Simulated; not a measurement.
# Mg2C: from a guess to a relaxed structure, part 2 of 3

The task: take a trial cell of Mg2C to zero force and stress.

DFT PBE+D3(BJ), scalar-relativistic, plane waves, PAW.

### Step 4. Rough relaxation on the coarse mesh

File input.yaml:

```yaml
crystal:
  lattice:
    - [2.79525424, 0.0, 0.0]
    - [-1.39762712, 2.42076118, 0.0]
    - [0.0, 0.0, 10.70966102]
  atoms:
    - { symbol: Mg, position: [0.0, 0.0, 0.0] }
    - { symbol: Mg, position: [0.33333333, 0.66666667, 0.19746942] }
    - { symbol: Mg, position: [0.66666667, 0.33333333, 0.69746942] }
    - { symbol: Mg, position: [0.0, 0.0, 0.5] }
    - { symbol: C, position: [0.66666667, 0.33333333, 0.09873471] }
    - { symbol: C, position: [0.33333333, 0.66666667, 0.59873471] }
basis:
  ecutwfc: 420
kpoints:
  mp_grid: { grid: [6, 6, 2] }
hamiltonian:
  xc: pbe
  dispersion: d3bj
scf:
  occupations: { method: gaussian, width: 0.1 }
  lower_state_search: "off"
output:
  forces: true
  stress: true
  eigenvalues: true
relax:
  adjacent_minimum: "off"
  f_tol: 0.04
  max_steps: 70
  cell: { stress_tol: 0.4 }
```

Run with:

```bash
> dft run input.yaml --threads 1 --pin off --max-ram 2560MiB --backend cpu --events-out ev --progress --plain --runs-dir out
```

The log of the run:

```text
Warning: RAYON_NUM_THREADS=1 ignored (pool sized by the plan → 1); use --threads N
Engine: dft, x86_64-unknown-linux-gnu
Pseudopotentials: kind: paw
Pseudopotential: Mg, paw, valence charge 10, recommended cutoff 420 eV (normal), Mg.paw
Pseudopotential: C, paw, valence charge 4, recommended cutoff 420 eV (normal), C.paw
Functional definition: PBE
  parameter kappa = 0.804
  parameter beta = 0.06672455060314922
  exchange = pbe_x(kappa = kappa, mu = beta*pi^2/3)
  correlation = pbe_c(beta = beta)
Crystal: 6 atoms, lattice volume = 72.468 Å³
Basis set: ecut = 420 eV, 1451 PW (Γ), exchange–correlation on 40×40×144 points (8 copies of the dense FFT grid, shifted against one another)
Bands: 30, of which v1, the nominal top of the filled ones, is band 24 counted from 1 (23 counted from 0)
Symmetry: 12 space group operations
Space group: P63mc (ITA 186), of the structure as read, at distance tolerance 4.2e-5 Å
k-points: 14 of 72
Non-local potential: Mg, projectors of the file, l = 0: 3, l = 1: 2, l = 2: 1
Non-local potential: C, projectors of the file, l = 0: 2, l = 1: 2, l = 2: 1
PAW form: soft (Blöchl's): semilocal exchange-correlation on the pseudo side does not see the compensation charge
PAW one-centre angular grid: Mg, 110 points (default); XC on 64 Gauss nodes
PAW one-centre angular grid: C, 110 points (default); XC on 64 Gauss nodes
Initial density: superposition of atomic densities (neutral atoms: chi_scale 0, normalization atom), corrected by the library's trained network
Initial wavefunctions: pseudopotential atomic-orbital guess
Functional: x = pbe(κ = 0.804, μ = 0.2195149727645171), c = pbe(β = 0.06672455060314922)
SCF iter   1: F=—  HF=-8190.148966 eV  |F-HF|=—  |Δ(HF+E_count)|=         —  Δρ=1.02e-2  dr2=2.58e-1  ethr=1.77e-3  ⟨swp⟩=5.9  Hψ=1874  notcnv=0
preconditioner: auto → none  [insulator: Δε(μ)=0.257 eV  Ē_g=8.537 eV  σ=0.100 eV  W_gap=0.66  n_scr=8 (ndim 8)  ℏωp=17.4 eV  f_vac=0.000  D(μ)=1.78/eV (n_scr^D=6)  ε∞_Penn≈5.2]
SCF iter   2: F=—  HF=-8190.080212 eV  |F-HF|=—  |Δ(HF+E_count)|=   6.88e-2  Δρ=2.47e-3  dr2=3.59e-3  ethr=5.37e-4  ⟨swp⟩=2.0  Hψ=600  notcnv=0  defer=20
SCF iter   3: F=—  HF=-8190.079426 eV  |F-HF|=—  |Δ(HF+E_count)|=   7.86e-4  Δρ=1.09e-3  dr2=5.27e-4  ethr=7.48e-6  ⟨swp⟩=2.0  Hψ=463  notcnv=0  defer=20
SCF iter   4: F=—  HF=-8190.079403 eV  |F-HF|=—  |Δ(HF+E_count)|=   2.35e-5  Δρ=1.68e-4  dr2=4.08e-5  ethr=1.10e-6  ⟨swp⟩=2.0  Hψ=489  notcnv=0  defer=20
SCF iter   5: F=—  HF=-8190.079455 eV  |F-HF|=—  |Δ(HF+E_count)|=   5.18e-5  Δρ=6.29e-5  dr2=3.44e-6  ethr=8.50e-8  ⟨swp⟩=2.0  Hψ=490  notcnv=0  defer=20
SCF iter   6: F=-8190.079454 eV  HF=-8190.079454 eV  |F-HF|=3.88e-8  |Δ(HF+E_count)|=   3.71e-7  Δρ=9.31e-6  dr2=8.40e-8  ethr=2.08e-10  ⟨swp⟩=8.1  Hψ=2086  notcnv=0
SCF 1 converged in 6 iterations: F = -8190.079454 eV  dr2 = 8.40e-8
relax step   1: F+E_penalty+E_count = -8190.07945413 eV  Δ(F+E_penalty+E_count) = +0.000e0 eV  max|allowed force component| = 4.461e0 eV/Å  Δτ_max = 0.0000 Å  P = +56.306 GPa  Ω = 72.468 Å³  (6 SCF iters, dr2 threshold 1.00e-7 eV, accepted)
Crystal: 6 atoms, lattice volume = 79.282 Å³
Basis set: ecut = 420 eV, 1523 PW (Γ), exchange–correlation on 40×40×144 points (8 copies of the dense FFT grid, shifted against one another)
Initial density: handed on by an earlier stage of this run
Initial wavefunctions: those handed on with the density
iter 1 solved again at ethr=2.60e-3 eV; its pass at ethr=3.10e-3 eV (dr2=1.25e0 eV) is discarded
SCF iter   1: F=—  HF=-8193.025627 eV  |F-HF|=—  |Δ(HF+E_count)|=         —  Δρ=2.72e-2  dr2=1.25e0  ethr=2.60e-3  ⟨swp⟩=1.0  Hψ=2060  notcnv=0
preconditioner: auto → none  [insulator: Δε(μ)=0.179 eV  Ē_g=8.064 eV  σ=0.100 eV  W_gap=0.53  n_scr=14 (ndim 8)  ℏωp=16.7 eV  f_vac=0.000  D(μ)=4.11/eV (n_scr^D=52)  ε∞_Penn≈5.3]
SCF iter   2: F=—  HF=-8192.860758 eV  |F-HF|=—  |Δ(HF+E_count)|=   1.65e-1  Δρ=1.10e-2  dr2=1.08e-1  ethr=2.60e-3  ⟨swp⟩=2.0  Hψ=514  notcnv=0
SCF iter   3: F=—  HF=-8192.828746 eV  |F-HF|=—  |Δ(HF+E_count)|=   3.20e-2  Δρ=3.11e-3  dr2=1.58e-2  ethr=2.24e-4  ⟨swp⟩=2.0  Hψ=660  notcnv=0  defer=9
SCF iter   4: F=—  HF=-8192.825408 eV  |F-HF|=—  |Δ(HF+E_count)|=   3.34e-3  Δρ=8.08e-4  dr2=1.63e-3  ethr=3.29e-5  ⟨swp⟩=1.9  Hψ=484  notcnv=0  defer=9
SCF iter   5: F=—  HF=-8192.825043 eV  |F-HF|=—  |Δ(HF+E_count)|=   3.64e-4  Δρ=1.13e-4  dr2=5.53e-6  ethr=3.40e-6  ⟨swp⟩=2.0  Hψ=474  notcnv=0  defer=9
SCF iter   6: F=—  HF=-8192.825018 eV  |F-HF|=—  |Δ(HF+E_count)|=   2.53e-5  Δρ=1.32e-5  dr2=1.58e-7  ethr=1.25e-9  ⟨swp⟩=8.5  Hψ=1976  notcnv=0
SCF iter   7: F=-8192.825018 eV  HF=-8192.825018 eV  |F-HF|=4.22e-8  |Δ(HF+E_count)|=   4.60e-8  Δρ=3.90e-6  dr2=5.01e-8  ethr=3.29e-10  ⟨swp⟩=2.0  Hψ=1328  notcnv=0
SCF 2 converged in 7 iterations: F = -8192.825018 eV  dr2 = 5.01e-8
relax step   2: F+E_penalty+E_count = -8192.82501803 eV  Δ(F+E_penalty+E_count) = -2.746e0 eV  max|allowed force component| = 2.324e0 eV/Å  Δτ_max = 0.0379 Å  P = +31.504 GPa  Ω = 79.282 Å³  energy of the carried Pulay correction = -6.133e-3 eV  (7 SCF iters, dr2 threshold 6.00e-7 eV, accepted)
Crystal: 6 atoms, lattice volume = 87.545 Å³
Basis set: ecut = 420 eV, 1703 PW (Γ), exchange–correlation on 40×40×144 points (8 copies of the dense FFT grid, shifted against one another)
iter 1 solved again at ethr=2.94e-3 eV; its pass at ethr=3.10e-3 eV (dr2=1.41e0 eV) is discarded
SCF iter   1: F=—  HF=-8194.531032 eV  |F-HF|=—  |Δ(HF+E_count)|=         —  Δρ=2.52e-2  dr2=1.41e0  ethr=2.94e-3  ⟨swp⟩=1.0  Hψ=2047  notcnv=0
preconditioner: auto → Kerker (q_TF=auto, 2.468 Å⁻¹)  [metal: Δε(μ)=0.045 eV  Ē_g=7.628 eV  σ=0.100 eV  W_gap=0.25  n_scr=26 (ndim 8)  ℏωp=15.9 eV  f_vac=0.000  D(μ)=3.82/eV (n_scr^D=38)]
SCF iter   2: F=—  HF=-8194.387748 eV  |F-HF|=—  |Δ(HF+E_count)|=   1.43e-1  Δρ=1.21e-2  dr2=3.04e-1  ethr=2.94e-3  ⟨swp⟩=1.4  Hψ=436  notcnv=0
SCF iter   3: F=—  HF=-8194.331686 eV  |F-HF|=—  |Δ(HF+E_count)|=   5.61e-2  Δρ=3.62e-3  dr2=3.87e-2  ethr=6.33e-4  ⟨swp⟩=2.0  Hψ=546  notcnv=0  defer=3
SCF iter   4: F=—  HF=-8194.325431 eV  |F-HF|=—  |Δ(HF+E_count)|=   6.25e-3  Δρ=1.14e-3  dr2=5.29e-3  ethr=8.05e-5  ⟨swp⟩=1.3  Hψ=464  notcnv=0  defer=3
SCF iter   5: F=—  HF=-8194.324536 eV  |F-HF|=—  |Δ(HF+E_count)|=   8.95e-4  Δρ=2.93e-4  dr2=4.03e-4  ethr=1.10e-5  ⟨swp⟩=1.4  Hψ=416  notcnv=0  defer=3
SCF iter   6: F=—  HF=-8194.324396 eV  |F-HF|=—  |Δ(HF+E_count)|=   1.40e-4  Δρ=1.71e-4  dr2=1.15e-4  ethr=8.40e-7  ⟨swp⟩=1.0  Hψ=418  notcnv=0  defer=3
SCF iter   7: F=—  HF=-8194.324381 eV  |F-HF|=—  |Δ(HF+E_count)|=   1.47e-5  Δρ=9.38e-5  dr2=3.32e-5  ethr=2.40e-7  ⟨swp⟩=1.0  Hψ=410  notcnv=0  defer=3
SCF iter   8: F=—  HF=-8194.324376 eV  |F-HF|=—  |Δ(HF+E_count)|=   5.32e-6  Δρ=2.51e-5  dr2=2.29e-6  ethr=6.91e-8  ⟨swp⟩=1.2  Hψ=413  notcnv=0  defer=3
SCF iter   9: F=-8194.324376 eV  HF=-8194.324376 eV  |F-HF|=2.32e-9  |Δ(HF+E_count)|=   3.59e-7  Δρ=2.30e-6  dr2=6.88e-9  ethr=1.25e-9  ⟨swp⟩=6.4  Hψ=1573  notcnv=0
SCF 3 converged in 9 iterations: F = -8194.324376 eV  dr2 = 6.88e-9
relax step   3: F+E_penalty+E_count = -8194.32437557 eV  Δ(F+E_penalty+E_count) = -1.499e0 eV  max|allowed force component| = 8.987e-1 eV/Å  Δτ_max = 0.0236 Å  P = +13.831 GPa  Ω = 87.545 Å³  energy of the carried Pulay correction = -1.287e-2 eV  (9 SCF iters, dr2 threshold 6.00e-7 eV, accepted)
[... from here on, the SCF cycles and remarks between the steps are left out ...]
relax step   4: F+E_penalty+E_count = -8194.92753781 eV  Δ(F+E_penalty+E_count) = -6.032e-1 eV  max|allowed force component| = 3.444e-2 eV/Å  Δτ_max = 0.0108 Å  P = +4.177 GPa  Ω = 94.149 Å³  energy of the carried Pulay correction = -1.779e-2 eV  (6 SCF iters, dr2 threshold 6.00e-7 eV, accepted)
relax step   5: F+E_penalty+E_count = -8195.24311657 eV  Δ(F+E_penalty+E_count) = -3.156e-1 eV  max|allowed force component| = 1.477e-1 eV/Å  Δτ_max = 0.0469 Å  P = +0.224 GPa  Ω = 98.246 Å³  energy of the carried Pulay correction = -2.065e-2 eV  (6 SCF iters, dr2 threshold 6.00e-7 eV, accepted)
relax step   6: F+E_penalty+E_count = -8195.33031115 eV  Δ(F+E_penalty+E_count) = -8.719e-2 eV  max|allowed force component| = 2.146e-1 eV/Å  Δτ_max = 0.0426 Å  P = +0.195 GPa  Ω = 94.714 Å³  energy of the carried Pulay correction = -1.819e-2 eV  (7 SCF iters, dr2 threshold 6.00e-7 eV, accepted)
relax step   7: F+E_penalty+E_count = -8195.44884964 eV  Δ(F+E_penalty+E_count) = -1.185e-1 eV  max|allowed force component| = 9.655e-2 eV/Å  Δτ_max = 0.0071 Å  P = -0.520 GPa  Ω = 92.661 Å³  energy of the carried Pulay correction = -1.671e-2 eV  (6 SCF iters, dr2 threshold 6.00e-7 eV, accepted)
relax step   8: F+E_penalty+E_count = -8195.48391042 eV  Δ(F+E_penalty+E_count) = -3.506e-2 eV  max|allowed force component| = 1.836e-1 eV/Å  Δτ_max = 0.0476 Å  P = +0.602 GPa  Ω = 88.138 Å³  energy of the carried Pulay correction = -1.333e-2 eV  (7 SCF iters, dr2 threshold 6.00e-7 eV, accepted)
relax step   9: F+E_penalty+E_count = -8195.54643235 eV  Δ(F+E_penalty+E_count) = -6.252e-2 eV  max|allowed force component| = 2.338e-1 eV/Å  Δτ_max = 0.0223 Å  P = +0.530 GPa  Ω = 85.384 Å³  energy of the carried Pulay correction = -1.118e-2 eV  (6 SCF iters, dr2 threshold 6.00e-7 eV, accepted)
relax step  10: F+E_penalty+E_count = -8195.61617432 eV  Δ(F+E_penalty+E_count) = -6.974e-2 eV  max|allowed force component| = 2.383e-1 eV/Å  Δτ_max = 0.0212 Å  P = +0.503 GPa  Ω = 82.133 Å³  energy of the carried Pulay correction = -8.539e-3 eV  (6 SCF iters, dr2 threshold 6.00e-7 eV, accepted)
relax step  11: F+E_penalty+E_count = -8195.65058117 eV  Δ(F+E_penalty+E_count) = -3.441e-2 eV  max|allowed force component| = 3.532e-1 eV/Å  Δτ_max = 0.0395 Å  P = +0.951 GPa  Ω = 78.426 Å³  energy of the carried Pulay correction = -5.393e-3 eV  (6 SCF iters, dr2 threshold 6.00e-7 eV, accepted)
relax step  12: F+E_penalty+E_count = -8195.58022549 eV  Δ(F+E_penalty+E_count) = +7.036e-2 eV  max|allowed force component| = 8.224e-1 eV/Å  Δτ_max = 0.1951 Å  P = +1.381 GPa  Ω = 78.022 Å³  energy of the carried Pulay correction = -5.040e-3 eV  (6 SCF iters, dr2 threshold 6.00e-7 eV, rejected (line search))
relax step  13: F+E_penalty+E_count = -8195.67785199 eV  Δ(F+E_penalty+E_count) = -2.727e-2 eV  max|allowed force component| = 1.635e-2 eV/Å  Δτ_max = 0.0910 Å  P = -1.447 GPa  Ω = 80.633 Å³  energy of the carried Pulay correction = -7.284e-3 eV  (8 SCF iters, accepted)
relax step  14: F+E_penalty+E_count = -8195.67768062 eV  Δ(F+E_penalty+E_count) = +1.714e-4 eV  max|allowed force component| = 7.565e-2 eV/Å  Δτ_max = 0.0187 Å  P = +1.458 GPa  Ω = 78.842 Å³  energy of the carried Pulay correction = -5.754e-3 eV  (6 SCF iters, dr2 threshold 6.00e-7 eV, rejected (line search))
relax step  15: F+E_penalty+E_count = -8195.68322368 eV  Δ(F+E_penalty+E_count) = -5.372e-3 eV  max|allowed force component| = 6.101e-3 eV/Å  Δτ_max = 0.0069 Å  P = +0.022 GPa  Ω = 79.694 Å³  energy of the carried Pulay correction = -6.486e-3 eV  (7 SCF iters, accepted)
relax step  16: F+E_penalty+E_count = -8196.12660194 eV  Δ(F+E_penalty+E_count) = -4.434e-1 eV  max|allowed force component| = 2.679e-3 eV/Å  Δτ_max = 0.0000 Å  P = +4.801 GPa  Ω = 79.694 Å³  stress off target by 7.05e0 GPa  SCF on the basis re-selected at this cell (its energy is not comparable with the rows above)  (6 SCF iters)
relax step  17: F+E_penalty+E_count = -8196.18214130 eV  Δ(F+E_penalty+E_count) = -5.554e-2 eV  max|allowed force component| = 9.407e-3 eV/Å  Δτ_max = 0.0145 Å  P = +3.298 GPa  Ω = 80.351 Å³  energy of the carried Pulay correction = -6.137e-4 eV  (6 SCF iters, dr2 threshold 6.00e-7 eV, accepted)
relax step  18: F+E_penalty+E_count = -8196.22705638 eV  Δ(F+E_penalty+E_count) = -4.492e-2 eV  max|allowed force component| = 2.184e-2 eV/Å  Δτ_max = 0.0173 Å  P = +1.014 GPa  Ω = 81.615 Å³  energy of the carried Pulay correction = -1.841e-3 eV  (6 SCF iters, dr2 threshold 6.00e-7 eV, accepted)
relax step  19: F+E_penalty+E_count = -8196.23276866 eV  Δ(F+E_penalty+E_count) = -5.712e-3 eV  max|allowed force component| = 1.865e-3 eV/Å  Δτ_max = 0.0162 Å  P = +0.086 GPa  Ω = 82.169 Å³  energy of the carried Pulay correction = -2.432e-3 eV  (6 SCF iters, dr2 threshold 6.00e-7 eV, accepted)
Basis set: ecut = 420 eV, 1595 PW (Γ), exchange–correlation on 50×50×96 points (8 copies of the dense FFT grid, shifted against one another)
iter 1 solved again at ethr=2.85e-8 eV; its pass at ethr=3.10e-3 eV (dr2=1.37e-5 eV) is discarded
SCF iter   1: F=—  HF=-8196.236648 eV  |F-HF|=—  |Δ(HF+E_count)|=         —  Δρ=2.01e-4  dr2=4.50e-6  ethr=2.85e-8  ⟨swp⟩=3.5  Hψ=2906  notcnv=0
preconditioner: auto → Resta (q_TF=auto, 2.494 Å⁻¹)  ε∞=4.9  [insulator: Δε(μ)=0.265 eV  Ē_g=8.335 eV  σ=0.100 eV  W_gap=0.94  n_scr=22 (ndim 8)  ℏωp=16.4 eV  f_vac=0.000  D(μ)=0.08/eV (n_scr^D=0)  ε∞_Penn≈4.9]
SCF iter   2: F=—  HF=-8196.236625 eV  |F-HF|=—  |Δ(HF+E_count)|=   2.29e-5  Δρ=1.04e-4  dr2=9.59e-7  ethr=9.37e-9  ⟨swp⟩=2.0  Hψ=532  notcnv=0
SCF iter   3: F=—  HF=-8196.236637 eV  |F-HF|=—  |Δ(HF+E_count)|=   1.21e-5  Δρ=2.19e-5  dr2=5.69e-8  ethr=2.00e-9  ⟨swp⟩=2.0  Hψ=532  notcnv=0
SCF iter   4: F=-8196.236637 eV  HF=-8196.236637 eV  |F-HF|=2.92e-9  |Δ(HF+E_count)|=   4.16e-7  Δρ=1.31e-6  dr2=2.45e-10  ethr=8.00e-12  ⟨swp⟩=3.0  Hψ=1515  notcnv=0
SCF 20 converged in 4 iterations: F = -8196.236637 eV  dr2 = 2.45e-10
relax step  20: F+E_penalty+E_count = -8196.23663739 eV  Δ(F+E_penalty+E_count) = -3.869e-3 eV  max|allowed force component| = 1.798e-3 eV/Å  Δτ_max = 0.0000 Å  P = +0.119 GPa  Ω = 82.169 Å³  stress off target by 1.43e-1 GPa  SCF on the basis re-selected at this cell (its energy is not comparable with the rows above)  (4 SCF iters)
basis re-selected at this cell: Δ(F+E_penalty+E_count) = -3.869e-3 eV, ΔP = +0.033 GPa vs the last step (what re-selecting the basis moved, of the pressure what is left beyond the Pulay correction that the steps carried, after the strain that the cell walked since its last selection, with what the two solves' SCF thresholds leave and, on support functions, any second-order correction that the steps lacked; it is no measure of the basis error at this ecutwfc). The dense FFT grid was sized anew with the basis: this SCF ran on 25×25×48 points, the steps before it on 24×24×50, so part of this shift can come from that change (see relax.cell in the input reference). This SCF's stress stands 1.43e-1 GPa from its target on what of the cell is left free (relax.cell.stress_tol is 4.00e-1 GPa) and its largest allowed force component is 1.80e-3 eV/Å (relax.f_tol is 4.00e-2 eV/Å): within both
SCF converged after 4 iterations
Free energy (F): -8196.236637 eV
Harris-Foulkes:  -8196.236637 eV  (|F-HF|=2.92e-9)
Internal energy: -8196.236246 eV  (E = F + TS)
E sigma→0 (E₀):  -8196.236442 eV
Entropy (-TS):   -0.000392 eV (-0.065 meV/atom)
Fermi energy:    7.724101 eV
--- Per-component energies (eV) ---
  E_band       = -1294.815430
  E_kinetic    = 477.645925
  E_local      = -6236.548654  (includes V_loc(G=0)·N_el)
  E_nonlocal   = 434.283219
  E_hartree    = 2208.785802
  E_xc         = -213.675361
  E_vxc        = -270.975138  (∫ρ·V_xc dr)
  E_paw        = -1363.442102  (= ΣΔE_a)
  E_vpaw       = -116.792363  (= ΣTr[D̂ρ^β])
  E_aug_tail   = -0.000001  (compensation charges beyond the density's cutoff)
  E_ewald      = -3501.473209
  E_disp       = -1.811864  (pairwise vdW)
  E_smearing   = -0.000392  (= −TS)
  E_closure    = 0.000000  (closes the sum)
  Σ components = -8196.236637   (vs F -8196.236637, Δ=0.00e0)
--- Forces (eV/Å), atoms counted from 1 ---
  atom   1  Mg    -0.00000000     0.00000000    -0.00119846
  atom   2  Mg     0.00000000    -0.00000000     0.00179739
  atom   3  Mg     0.00000000     0.00000000     0.00179739
  atom   4  Mg     0.00000000    -0.00000000    -0.00119846
  atom   5  C      0.00000000     0.00000000    -0.00060042
  atom   6  C     -0.00000000     0.00000000    -0.00060042
  max |Σ_I F_I| component: 2.98e-6 eV/Å
--- Stress (GPa, compression-positive) ---
        0.107828      -0.000000      -0.000000
        0.000000       0.107828       0.000000
       -0.000000       0.000000       0.142667
  P = ⅓ Tr σ = 0.1194 GPa (1.194 kbar)
--- Band table (eV; the first three rows and the last of 14) ---
  k-point 0: bands = ["-67.2777", "-67.2764", "-67.1749", "-67.1739", "-34.0660", "-34.0365", "-34.0362", "-34.0362", "-34.0313", "-34.0313", "-34.0196", "-33.9806", "-33.8841", "-33.8841", "-33.8795", "-33.8795", "-3.1376", "-2.0653", "2.5478", "7.0998", "7.3857", "7.3857", "7.5804", "7.5804", "7.8450", "11.4507", "12.8663", "13.7504", "14.0173", "14.0173"]
  k-point 1: bands = ["-67.2771", "-67.2771", "-67.1744", "-67.1744", "-34.0564", "-34.0564", "-34.0338", "-34.0338", "-34.0338", "-34.0338", "-33.9949", "-33.9949", "-33.8818", "-33.8818", "-33.8818", "-33.8818", "-2.6845", "-2.6845", "4.1866", "4.1866", "7.4828", "7.4828", "7.4828", "7.4828", "10.5307", "10.5307", "12.9200", "12.9200", "14.1906", "14.1906"]
  k-point 2: bands = ["-67.2774", "-67.2763", "-67.1748", "-67.1741", "-34.0616", "-34.0527", "-34.0377", "-34.0363", "-34.0360", "-34.0317", "-34.0036", "-33.9850", "-33.8844", "-33.8820", "-33.8816", "-33.8788", "-2.8513", "-1.8536", "2.9038", "5.7926", "6.2457", "7.0326", "7.2030", "7.4457", "8.9701", "11.6333", "12.1861", "13.1786", "14.1278", "14.4991"]
  k-point 13: bands = ["-67.2760", "-67.2760", "-67.1749", "-67.1749", "-34.0635", "-34.0635", "-34.0470", "-34.0470", "-34.0331", "-34.0331", "-33.9902", "-33.9902", "-33.8881", "-33.8881", "-33.8751", "-33.8751", "-1.1402", "-1.1402", "4.0771", "4.0771", "4.1027", "4.1027", "6.7640", "6.7640", "9.8498", "9.8498", "10.7797", "10.7797", "14.5960", "14.5960"]
--- Relaxed structure (18 steps of the walk, 16 accepted, 2 SCFs on fresh bases) ---
  F+E_penalty+E_count = -8196.23663739 eV   max|allowed force component| = 1.798e-3 eV/Å   (the final SCF, on the basis selected at the relaxed cell)
  cell:  # Å, volume = 82.1686 Å³
    - [3.691848137374315, 0.0, -8.608369088040643e-35]
    - [-1.8459240686871574, 3.1972342738804187, -7.770154492533434e-34]
    - [-3.298187105287708e-34, -3.6280058158164795e-33, 6.961256595953755]
  atoms:
    - { symbol: Mg, position: [-5.548324361503017e-34, -2.2577588346637117e-33, -0.007569315750404455] }
    - { symbol: Mg, position: [0.33333333333333337, 0.6666666666666667, 0.22480880046699722] }
    - { symbol: Mg, position: [0.6666666666666667, 0.33333333333333337, 0.7248088004669974] }
    - { symbol: Mg, position: [-6.148005490815938e-36, 1.0903430956096512e-33, 0.4924306842495957] }
    - { symbol: C, position: [0.6666666666666667, 0.33333333333333337, 0.07896464528340723] }
    - { symbol: C, position: [0.33333333333333337, 0.6666666666666667, 0.5789646452834073] }
```

Run time: 93 s. Hardware: 1 thread of Intel Xeon at 2.50GHz (Skylake/Cascade Lake), shared host; peak memory 0.34 GiB.

Step by step:

```
step  E - E(step 1) (eV/cell)  largest force component (eV/Å)  pressure (GPa)  volume (Å³)
   1                   0.0000                          4.4608           56.31        72.47
   2                  -2.7456                          2.3239           31.50        79.28
   3                  -4.2449                          0.8987           13.83        87.55
   4                  -4.8481                          0.0344            4.18        94.15
   5                  -5.1637                          0.1477            0.22        98.25
   6                  -5.2509                          0.2146            0.20        94.71
   7                  -5.3694                          0.0965           -0.52        92.66
   8                  -5.4045                          0.1836            0.60        88.14
   9                  -5.4670                          0.2338            0.53        85.38
  10                  -5.5367                          0.2383            0.50        82.13
  11                  -5.5711                          0.3532            0.95        78.43
  12                  -5.5008                          0.8224            1.38        78.02
  13                  -5.5984                          0.0163           -1.45        80.63
  14                  -5.5982                          0.0757            1.46        78.84
  15                  -5.6038                          0.0061            0.02        79.69
  16                  -6.0471                          0.0027            4.80        79.69
  17                  -6.1027                          0.0094            3.30        80.35
  18                  -6.1476                          0.0218            1.01        81.61
  19                  -6.1533                          0.0019            0.09        82.17
  20                  -6.1572                          0.0018            0.12        82.17
```

Step 1 is the start. Steps 16, 20 each repeat the geometry before them on a plane-wave basis chosen anew, so the energy can jump there without any move. Steps 12, 14 were tried and not accepted.

|  | before | after | change |
| --- | --- | --- | --- |
| a (Å) | 2.795 | 3.692 | +32.1 % |
| b (Å) | 2.795 | 3.692 | +32.1 % |
| c (Å) | 10.710 | 6.961 | -35.0 % |
| volume (Å³/atom) | 12.08 | 13.69 | +13.4 % |
| shortest distance (Å) | 1.929 | 2.215 | +14.8 % |
| space group (0.01 Å) | P6_3mc | P6_3mc | same |

The run keeps the 12 symmetry operations of the start, so it could not have lowered the symmetry.

(Continued in part 3 of 3.)
